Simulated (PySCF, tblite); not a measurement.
# C6H13BO2: geometry, infrared bands and NMR shifts

Aim: predict the infrared bands and NMR shifts of C6H13BO2 (`CC[O+]1[BH2-]C[C@@H](C=O)C1`).

Computed with tblite 0.8.0 and PySCF 2.14.0, with density-fitted response routines of our own, on a single molecule in the gas phase. Atoms count from 0, in the outputs and in this text.

### 1 Starting geometry

22 atoms, charge 0, multiplicity 1; geometry from: force field or distance geometry start.

Bonds of the start (Å): C0–C1 1.54, C1–O2 1.36, O2–B3 1.45, B3–C4 1.61, C4–C5 1.50, C5–C6 1.48, C6–O7 1.22, C5–C8 1.50, C8–O2 1.37, C0–H9 1.08, C0–H10 1.11, C0–H11 1.11, C1–H12 1.11, C1–H13 1.11, B3–H14 1.18, B3–H15 1.17, C4–H16 1.10, C4–H17 1.11, C5–H18 1.10, C6–H19 1.09, C8–H20 1.13, C8–H21 1.11.

### 2 Geometry optimisation with GFN2-xTB

Job settings and geometry (Å):

```
{"job": {"kind": "relax", "xc": "GFN2-xTB", "basis": "xTB"}, "charge": 0, "multiplicity": 1}
C      2.623400     0.272500    -0.710800
C      1.677000     0.527500     0.471000
O      0.626700    -0.316300     0.303800
B     -0.289000    -0.442800     1.423200
C     -1.575800    -1.104700     0.723300
C     -1.570200    -0.363600    -0.582600
C     -2.252400     0.944400    -0.541500
O     -2.748900     1.301700     0.515100
C     -0.109200    -0.151500    -0.842400
H      3.537100     0.835000    -0.585900
H      2.808200    -0.817500    -0.702100
H      2.053700     0.489600    -1.637300
H      2.195500     0.446600     1.451900
H      1.336100     1.575800     0.334300
H      0.124200    -1.196800     2.226600
H     -0.609400     0.544900     1.969800
H     -2.486600    -0.966300     1.322600
H     -1.319900    -2.164100     0.510500
H     -2.043300    -0.969000    -1.367400
H     -2.316000     1.593700    -1.418500
H      0.080400     0.875800    -1.282800
H      0.248000    -0.895600    -1.581800
```

The run is started by

```bash
$ OMP_NUM_THREADS=1 python probes_run.py task.json out
```

This one command runs all jobs of the session in turn.

Log:

```text
step      E/eV     max force
  0    -783.01130    3.388
  1    -783.42076    3.848
  2    -783.62732    1.899
  3    -783.76772    0.784
  4    -783.87986    0.537
  5    -783.91795    0.426
  6    -783.96096    0.360
  7    -783.99154    0.356
  8    -784.01543    0.296
  9    -784.02971    0.290
 10    -784.04047    0.188
 11    -784.04851    0.224
 12    -784.05575    0.228
 13    -784.06271    0.216
 14    -784.06995    0.212
 15    -784.07791    0.182
 16    -784.08557    0.188
 17    -784.09106    0.166
 18    -784.09438    0.128
 19    -784.09695    0.115
 20    -784.09965    0.116
 21    -784.10248    0.130
 22    -784.10521    0.129
 23    -784.10785    0.107
 24    -784.11077    0.124
 25    -784.11409    0.126
 26    -784.11753    0.130
 27    -784.12067    0.125
 28    -784.12352    0.109
 29    -784.12661    0.142
 30    -784.13011    0.152
 31    -784.13308    0.112
 32    -784.13485    0.067
 33    -784.13583    0.065
 34    -784.13663    0.068
 35    -784.13741    0.063
 36    -784.13801    0.096
 37    -784.13851    0.074
 38    -784.13907    0.061
 39    -784.14047    0.081
 40    -784.14153    0.098
 41    -784.14297    0.093
 42    -784.14401    0.075
 43    -784.14519    0.080
 44    -784.14667    0.098
 45    -784.14844    0.112
 46    -784.14993    0.138
 47    -784.14976    0.455
 48    -784.15220    0.095
 49    -784.15316    0.058
 50    -784.15507    0.066
 51    -784.15568    0.097
 52    -784.15670    0.113
 53    -784.15784    0.081
 54    -784.15926    0.106
 55    -784.16054    0.089
 56    -784.16049    0.447
 57    -784.16247    0.088
 58    -784.16354    0.066
 59    -784.16611    0.194
 60    -784.16688    0.138
 61    -784.16891    0.131
 62    -784.16987    0.185
 63    -784.16995    0.303
 64    -784.17133    0.060
 65    -784.17191    0.059
 66    -784.17388    0.239
 67    -784.17489    0.154
 68    -784.17696    0.189
 69    -784.17826    0.102
 70    -784.17926    0.280
 71    -784.18132    0.118
 72    -784.18451    0.118
 73    -784.18728    0.186
 74    -784.18924    0.094
 75    -784.19090    0.471
 76    -784.19450    0.185
 77    -784.19744    0.144
 78    -784.20045    0.300
 79    -784.20175    0.096
 80    -784.20303    0.117
 81    -784.20441    0.178
 82    -784.20531    0.159
 83    -784.20616    0.109
 84    -784.20729    0.097
 85    -784.20828    0.087
 86    -784.20972    0.123
 87    -784.21128    0.123
 88    -784.21282    0.111
 89    -784.21411    0.083
 90    -784.21419    0.213
 91    -784.21564    0.086
 92    -784.21628    0.086
 93    -784.21826    0.085
 94    -784.21907    0.108
 95    -784.22033    0.160
 96    -784.22139    0.140
 97    -784.22299    0.080
 98    -784.22447    0.093
 99    -784.22633    0.081
100    -784.22821    0.087
101    -784.23036    0.095
102    -784.23249    0.181
103    -784.23357    0.284
104    -784.23579    0.184
105    -784.23722    0.134
106    -784.23913    0.085
107    -784.24026    0.073
108    -784.24131    0.079
109    -784.24182    0.089
110    -784.24228    0.105
111    -784.24273    0.101
112    -784.24314    0.098
113    -784.24345    0.060
114    -784.24373    0.062
115    -784.24401    0.037
116    -784.24430    0.058
117    -784.24464    0.054
118    -784.24503    0.058
119    -784.24542    0.058
120    -784.24572    0.054
121    -784.24597    0.039
122    -784.24620    0.050
123    -784.24647    0.032
124    -784.24677    0.051
125    -784.24709    0.038
126    -784.24730    0.032
127    -784.24748    0.038
128    -784.24765    0.024
129    -784.24783    0.038
130    -784.24793    0.022
131    -784.24800    0.032
132    -784.24806    0.017
133    -784.24811    0.014
134    -784.24814    0.014
135    -784.24818    0.013
136    -784.24822    0.018
137    -784.24827    0.015
138    -784.24833    0.017
139    -784.24842    0.026
140    -784.24855    0.036
141    -784.24874    0.042
142    -784.24894    0.031
143    -784.24917    0.037
144    -784.24946    0.042
145    -784.24987    0.068
146    -784.25032    0.077
147    -784.25065    0.052
148    -784.25080    0.028
149    -784.25090    0.024
150    -784.25103    0.024
151    -784.25117    0.030
152    -784.25130    0.023
153    -784.25138    0.017
154    -784.25144    0.017
155    -784.25150    0.018
156    -784.25157    0.022
157    -784.25166    0.022
158    -784.25177    0.023
159    -784.25192    0.025
160    -784.25212    0.029
161    -784.25235    0.033
162    -784.25264    0.043
163    -784.25306    0.045
164    -784.25360    0.045
165    -784.25395    0.092
166    -784.25460    0.051
167    -784.25500    0.037
168    -784.25545    0.035
169    -784.25566    0.035
170    -784.25604    0.036
171    -784.25638    0.045
172    -784.25686    0.049
173    -784.25729    0.075
174    -784.25770    0.126
175    -784.25843    0.071
176    -784.25948    0.068
177    -784.26080    0.072
178    -784.26191    0.081
179    -784.26292    0.062
180    -784.26368    0.080
181    -784.26435    0.055
182    -784.26465    0.106
183    -784.26517    0.041
184    -784.26542    0.034
185    -784.26581    0.036
186    -784.26608    0.053
187    -784.26641    0.068
188    -784.26670    0.074
189    -784.26713    0.077
190    -784.26764    0.092
191    -784.26820    0.069
192    -784.26852    0.116
193    -784.26907    0.044
194    -784.26953    0.056
195    -784.27032    0.081
196    -784.27121    0.164
197    -784.27244    0.145
198    -784.27418    0.110
199    -784.27624    0.138
200    -784.27139    0.435
201    -784.27934    0.136
202    -784.28086    0.104
203    -784.28347    0.242
204    -784.28555    0.135
205    -784.28869    0.226
206    -784.28978    0.198
207    -784.29236    0.082
208    -784.29352    0.107
209    -784.29489    0.064
210    -784.29609    0.099
211    -784.29697    0.134
212    -784.29813    0.072
213    -784.29933    0.102
214    -784.30010    0.086
215    -784.30087    0.060
216    -784.30147    0.055
217    -784.30207    0.052
218    -784.30276    0.076
219    -784.30352    0.091
220    -784.30418    0.070
221    -784.30470    0.098
222    -784.30518    0.100
223    -784.30568    0.093
224    -784.30628    0.088
225    -784.30676    0.070
226    -784.30740    0.053
227    -784.30795    0.049
228    -784.30837    0.035
229    -784.30863    0.031
230    -784.30877    0.032
231    -784.30894    0.024
232    -784.30913    0.025
233    -784.30931    0.026
234    -784.30947    0.026
235    -784.30964    0.027
236    -784.30983    0.026
237    -784.31003    0.027
238    -784.31021    0.027
239    -784.31035    0.028
240    -784.31051    0.035
241    -784.31072    0.039
242    -784.31097    0.041
243    -784.31120    0.064
244    -784.31145    0.079
245    -784.31180    0.103
246    -784.31234    0.102
247    -784.31297    0.090
248    -784.31350    0.056
249    -784.31403    0.056
250    -784.31450    0.050
251    -784.31512    0.057
252    -784.31565    0.049
253    -784.31629    0.070
254    -784.31667    0.045
255    -784.31691    0.041
256    -784.31713    0.058
257    -784.31737    0.047
258    -784.31768    0.029
259    -784.31777    0.026
260    -784.31785    0.018
261    -784.31790    0.014
262    -784.31796    0.017
263    -784.31800    0.016
264    -784.31802    0.010
```

The steps of the relaxation: (not every step is listed)

| step | energy from step 0 (eV) | largest force (eV/Å) |
| --- | --- | --- |
| 0 | 0.0000 | 3.3877 |
| 1 | -0.4095 | 3.8477 |
| 2 | -0.6160 | 1.8991 |
| 3 | -0.7564 | 0.7843 |
| 4 | -0.8686 | 0.5368 |
| 5 | -0.9067 | 0.4259 |
| 6 | -0.9497 | 0.3596 |
| 7 | -0.9802 | 0.3559 |
| 8 | -1.0041 | 0.2960 |
| 33 | -1.1245 | 0.0648 |
| 58 | -1.1522 | 0.0659 |
| 83 | -1.1949 | 0.1093 |
| 108 | -1.2300 | 0.0790 |
| 133 | -1.2368 | 0.0143 |
| 158 | -1.2405 | 0.0226 |
| 183 | -1.2539 | 0.0410 |
| 208 | -1.2822 | 0.1071 |
| 233 | -1.2980 | 0.0258 |
| 258 | -1.3064 | 0.0292 |
| 259 | -1.3065 | 0.0261 |
| 260 | -1.3066 | 0.0181 |
| 261 | -1.3066 | 0.0139 |
| 262 | -1.3067 | 0.0174 |
| 263 | -1.3067 | 0.0162 |
| 264 | -1.3067 | 0.0104 |

Distances of close pairs at the start and the end, largest changes first:

| bond | before (Å) | after (Å) | change (Å) |
| --- | --- | --- | --- |
| O2–B3 | 1.452 | 1.663 | +0.211 |
| C1–O2 | 1.358 | 1.421 | +0.063 |
| O2–C8 | 1.372 | 1.423 | +0.051 |
| C4–C5 | 1.502 | 1.543 | +0.042 |
| C8–H20 | 1.134 | 1.099 | -0.034 |
| B3–C4 | 1.607 | 1.632 | +0.024 |
| C5–C8 | 1.499 | 1.522 | +0.023 |
| C4–H17 | 1.110 | 1.088 | -0.023 |

The final coordinates are the input of the step that follows.

### 3 Harmonic vibrations with GFN2-xTB

Job settings and geometry (Å):

```
{"job": {"kind": "ir", "xc": "GFN2-xTB", "basis": "xTB"}, "charge": 0, "multiplicity": 1}
C      2.760051     0.262779    -0.953618
C      1.929314     0.305290     0.322023
O      0.681811    -0.358441     0.174881
B     -0.116610    -0.660066     1.601996
C     -1.658500    -0.454439     1.108823
C     -1.568603    -0.420968    -0.431336
C     -2.757426     0.323204    -0.943423
O     -3.723953    -0.169207    -1.455876
C     -0.239100     0.264632    -0.713436
H      3.764169     0.617106    -0.738109
H      2.824334    -0.757718    -1.323734
H      2.336238     0.894053    -1.730998
H      2.442395    -0.232699     1.121206
H      1.768521     1.342240     0.646637
H      0.190744    -1.774036     1.860740
H      0.258948     0.152827     2.384085
H     -2.081819     0.488185     1.463057
H     -2.337972    -1.243387     1.423076
H     -1.558111    -1.439134    -0.826044
H     -2.709663     1.415895    -0.748635
H     -0.309139     1.339929    -0.495693
H      0.093960     0.123341    -1.746473
```

Log:

```text
mode    cm-1     km/mol
  1      51.0      0.52
  2      71.7      4.99
  3      95.6     10.76
  4     100.5      3.07
  5     189.5      2.31
  6     221.2      0.56
  7     285.4      2.24
  8     335.5      7.60
  9     344.0      4.32
 10     363.8      9.81
 11     406.8      2.55
 12     506.3      1.60
 13     544.1     46.73
 14     613.0     28.53
 15     720.1      9.41
 16     828.3      8.08
 17     868.3      5.05
 18     884.2     29.54
 19     913.8     11.93
 20     926.4      5.90
 21     939.0     11.35
 22     954.7      8.77
 23    1001.1     31.97
 24    1039.5     11.28
 25    1060.4     23.33
 26    1076.1    103.09
 27    1093.0     31.43
 28    1110.8     35.71
 29    1124.3    104.44
 30    1145.0     13.64
 31    1164.1     23.05
 32    1197.1      1.67
 33    1215.9      4.16
 34    1233.3     90.34
 35    1250.8     21.39
 36    1275.1      4.99
 37    1280.4      2.86
 38    1331.3      5.80
 39    1332.8      1.05
 40    1390.9     20.63
 41    1405.7     11.74
 42    1463.4      0.72
 43    1468.6      1.57
 44    1489.6      7.15
 45    1494.9      4.50
 46    1508.9      1.86
 47    1780.0    451.65
 48    2473.8    210.62
 49    2524.2    187.06
 50    2724.3    133.18
 51    2887.3     40.92
 52    2901.9     35.04
 53    2947.3     30.15
 54    2969.4     33.26
 55    2983.1     60.47
 56    2996.8      5.80
 57    3032.1     39.61
 58    3043.0     28.38
 59    3047.9     15.92
 60    3058.1     15.57
```

Which atoms move in the most intense modes:

| cm⁻¹ | km/mol | atoms |
| --- | --- | --- |
| 1076 | 103.1 | C5 19 %, H15 17 %, H14 16 % |
| 1124 | 104.4 | O2 28 %, C1 26 % |
| 1233 | 90.3 | H15 40 %, H14 38 %, B3 11 % |
| 1780 | 451.6 | C6 60 %, O7 39 % |
| 2474 | 210.6 | H15 92 % |
| 2524 | 187.1 | H14 93 % |
| 2724 | 133.2 | H19 94 % |
| 2983 | 60.5 | H18 80 %, H16 12 % |

### 4 Shielding tensors: PBE0/pcSseg-1

The job, as its differences from that of step 3:

```diff
@@ -1,2 +1,2 @@
-{"job": {"kind": "ir", "xc": "GFN2-xTB", "basis": "xTB"}, "charge": 0, "multiplicity": 1}
+{"job": {"kind": "nmr", "xc": "PBE0", "basis": "pcSseg-1"}, "charge": 0, "multiplicity": 1}
 C      2.760051     0.262779    -0.953618
```

Method: GIAO PBE0/pcSseg-1 NMR shielding, non-relativistic, gas phase.

Log:

```text
coarse grid: 17840 points
cycle   1  E = -410.9657597588  dE =  1.221e+00  |g| = 8.519e-01  |ddm| = 3.984e+00
cycle   2  E = -410.5957835616  dE =  3.700e-01  |g| = 1.632e+00  |ddm| = 2.354e+00
cycle   3  E = -411.1106549707  dE = -5.149e-01  |g| = 2.059e-01  |ddm| = 1.768e+00
cycle   4  E = -411.1194810881  dE = -8.826e-03  |g| = 7.958e-02  |ddm| = 2.404e-01
cycle   5  E = -411.1208024274  dE = -1.321e-03  |g| = 2.060e-02  |ddm| = 7.682e-02
cycle   6  E = -411.1208812215  dE = -7.879e-05  |g| = 7.258e-03  |ddm| = 1.730e-02
cycle   7  E = -411.1208901236  dE = -8.902e-06  |g| = 1.971e-03  |ddm| = 5.865e-03
final grid: 170712 points
cycle   8  E = -411.1975710870  dE = -3.349e-05  |g| = 1.936e-02  |ddm| = 3.888e-02
cycle   9  E = -411.1974304527  dE =  1.406e-04  |g| = 3.379e-02  |ddm| = 3.489e-02
cycle  10  E = -411.1976393365  dE = -2.089e-04  |g| = 4.101e-03  |ddm| = 2.449e-02
cycle  11  E = -411.1976425632  dE = -3.227e-06  |g| = 5.186e-04  |ddm| = 2.958e-03
cycle  12  E = -411.1976426084  dE = -4.527e-08  |g| = 2.061e-04  |ddm| = 5.971e-04
cycle  13  E = -411.1976426173  dE = -8.910e-09  |g| = 4.965e-05  |ddm| = 2.304e-04
cycle  14  E = -411.1976426179  dE = -5.454e-10  |g| = 1.142e-05  |ddm| = 5.354e-05
converged SCF energy = -411.1976426179

GIAO shielding tensors (ppm)
atom      isotropic    diamagn.    paramagn.     s11        s22        s33       span
  0 C      170.492     247.820     -77.328    154.601    170.820    186.056     31.455
  1 C      112.671     244.039    -131.368     73.462     97.817    166.735     93.274
  2 O      282.618     402.457    -119.840    214.484    291.677    341.692    127.208
  3 B       94.481     187.445     -92.964     60.802     82.680    139.960     79.157
  4 C      169.376     251.947     -82.571    144.859    174.506    188.763     43.904
  5 C      132.048     252.177    -120.129    108.490    131.412    156.241     47.751
  6 C      -14.938     249.853    -264.791   -116.070    -10.673     81.930    198.000
  7 O     -338.917     392.702    -731.620   -928.096   -435.705    347.048   1275.144
  8 C      111.219     250.008    -138.789     72.806    100.871    159.978     87.172
  9 H       30.512      26.560       3.952     26.344     27.254     37.937     11.593
 10 H       30.298      29.421       0.878     26.249     28.519     36.127      9.877
 11 H       30.190      30.087       0.103     25.737     29.769     35.062      9.325
 12 H       27.318      29.710      -2.392     21.233     27.986     32.735     11.503
 13 H       28.175      30.960      -2.786     23.226     28.694     32.603      9.377
 14 H       28.028      31.452      -3.424     23.969     27.689     32.425      8.456
 15 H       28.423      31.450      -3.028     24.102     28.873     32.293      8.191
 16 H       30.616      32.375      -1.759     27.336     28.370     36.144      8.808
 17 H       30.804      31.202      -0.399     26.307     27.379     38.724     12.416
 18 H       28.811      33.389      -4.578     25.258     27.576     33.599      8.340
 19 H       22.157      28.692      -6.534     19.304     21.067     26.100      6.796
 20 H       28.605      33.390      -4.785     24.325     28.005     33.484      9.160
 21 H       27.551      33.072      -5.521     22.271     28.793     31.589      9.318
```

Wall time 49 s (1 thread of Arm Neoverse V1, shared host); peak memory 1.1 GiB.

The references, computed at this level on geometries of the same kind, shield at (ppm): ¹H TMS 31.72, ¹³C TMS 186.9, ¹⁷O H2O 336.1, ¹¹B BF3·OEt2 100.1. Their shielding less the atom's gives the shift. The references are single molecules in the gas phase, so shifts against H2O, NH3, PH3, H3PO4 or CFCl3 are not on the usual liquid scales and can be off by tens of ppm. Atoms listed in one row are averaged.

| atoms | environment | σ (ppm) | δ (ppm) | δ scaled to CDCl3 |
| --- | --- | --- | --- | --- |
| C6 | aldehyde carbonyl carbon | -14.9 | 201.9 | 195.1 |
| C8 | sp3 CH2 bonded to O | 111.2 | 75.7 | 72.0 |
| C1 | sp3 CH2 bonded to O | 112.7 | 74.3 | 70.6 |
| C5 | sp3 CH α to a carbonyl | 132.0 | 54.9 | 51.6 |
| C4 | sp3 CH2 bonded to B | 169.4 | 17.5 | 15.2 |
| C0 | methyl carbon | 170.5 | 16.4 | 14.1 |
| H19 | hydrogen on an aldehyde carbonyl carbon | 22.16 | 9.56 | 9.12 |
| H12 | hydrogen on an sp3 CH2 bonded to O | 27.32 | 4.40 | 4.25 |
| H21 | hydrogen on an sp3 CH2 bonded to O | 27.55 | 4.17 | 4.03 |
| H14 | hydrogen on a boron bonded to C, O, in a 5-membered ring | 28.03 | 3.69 | – |
| H13 | hydrogen on an sp3 CH2 bonded to O | 28.17 | 3.54 | 3.44 |
| H15 | hydrogen on a boron bonded to C, O, in a 5-membered ring | 28.42 | 3.29 | – |
| H20 | hydrogen on an sp3 CH2 bonded to O | 28.60 | 3.11 | 3.04 |
| H18 | hydrogen on an sp3 CH α to a carbonyl | 28.81 | 2.91 | 2.84 |
| H9, H10, H11 | hydrogen on a methyl carbon | 30.33 | 1.38 | 1.41 |
| H16 | hydrogen on an sp3 CH2 bonded to B | 30.62 | 1.10 | 1.14 |
| H17 | hydrogen on an sp3 CH2 bonded to B | 30.80 | 0.91 | 0.97 |
| O7 | aldehyde oxygen | -338.9 | 675.0 | – |
| O2 | donor oxygen of a Lewis adduct | 282.6 | 53.5 | – |
| B3 | boron bonded to C, O, 2 H, in a 5-membered ring | 94.5 | 5.6 | – |

The scaled column applies a straight-line fit of computed shieldings to shifts measured in CDCl3 (root-mean-square error 0.16 ppm for H, 1.9 ppm for C).

Charges from the same density, by scheme (e):

| atoms | Mulliken | IAO | Hirshfeld | ESP fit |
| --- | --- | --- | --- | --- |
| C0 | -0.30 | -0.43 | -0.12 | -0.37 |
| C1 | 0.00 | -0.05 | 0.03 | 0.19 |
| O2 | -0.55 | -0.19 | 0.02 | -0.13 |
| B3 | 0.22 | -0.13 | 0.00 | 0.13 |
| C4 | -0.37 | -0.38 | -0.14 | -0.12 |
| C5 | -0.40 | -0.16 | -0.04 | 0.01 |
| C6 | 0.32 | 0.27 | 0.13 | 0.36 |
| O7 | -0.35 | -0.39 | -0.23 | -0.44 |
| C8 | 0.14 | -0.06 | 0.03 | -0.13 |

Mayer bond orders: C0–C1 1.07, C1–O2 0.81, O2–B3 0.42, B3–C4 0.91, C4–C5 0.99, C5–C6 0.96, C6–O7 2.03, C5–C8 0.98, C8–O2 0.81.

Ring of atoms O2, B3, C4, C5, C8: NICS(0) -7.4, NICS(1) -3.4, NICS(1)zz -2.7 ppm (means of both faces).

### 5 Results

| quantity | value |
| --- | --- |
| strongest single infrared mode (GFN2-xTB) | 1780 cm⁻¹, 452 km/mol |
| zero-point energy (GFN2-xTB) | 115.3 kcal/mol |
| ¹³C shifts against TMS (PBE0/pcSseg-1) | 201.9, 75.7, 74.3, 54.9, 17.5, 16.4 ppm |
| ¹H shifts against TMS (PBE0/pcSseg-1, means over atoms taken as alike) | 9.56, 4.40, 4.17, 3.69, 3.54, 3.29, 3.11, 2.91, 1.38, 1.10, 0.91 ppm |
| ¹⁷O shifts against H2O (PBE0/pcSseg-1) | 675.0, 53.5 ppm |
| ¹¹B shifts against BF3·OEt2 (PBE0/pcSseg-1) | 5.6 ppm |

In words: Relaxing lowered the energy by 1.307 eV in 264 steps; the close pair that moved most is O2–B3, from 1.452 to 1.663 Å. All 60 modes are real, so the xTB geometry is a minimum. The strongest single mode, at 1780 cm⁻¹, moves mainly C6 and O7. Unscaled tight-binding wavenumbers are off by several per cent, some by more. Its intensities can rank the bands wrongly. C6 (aldehyde carbonyl carbon) lies farthest downfield among carbon, at 201.9 ppm; low-lying n→π* states of the double bond to the heteroatom give a large paramagnetic term (-265 ppm). The most deshielded hydrogen is H19 (hydrogen on an aldehyde carbonyl carbon), at 9.56 ppm: deshielded by the polar, anisotropic C=O bond. At PBE0/pcSseg-1: The widest tensor belongs to O7: span 1275 ppm, with a paramagnetic part of -732 ppm.
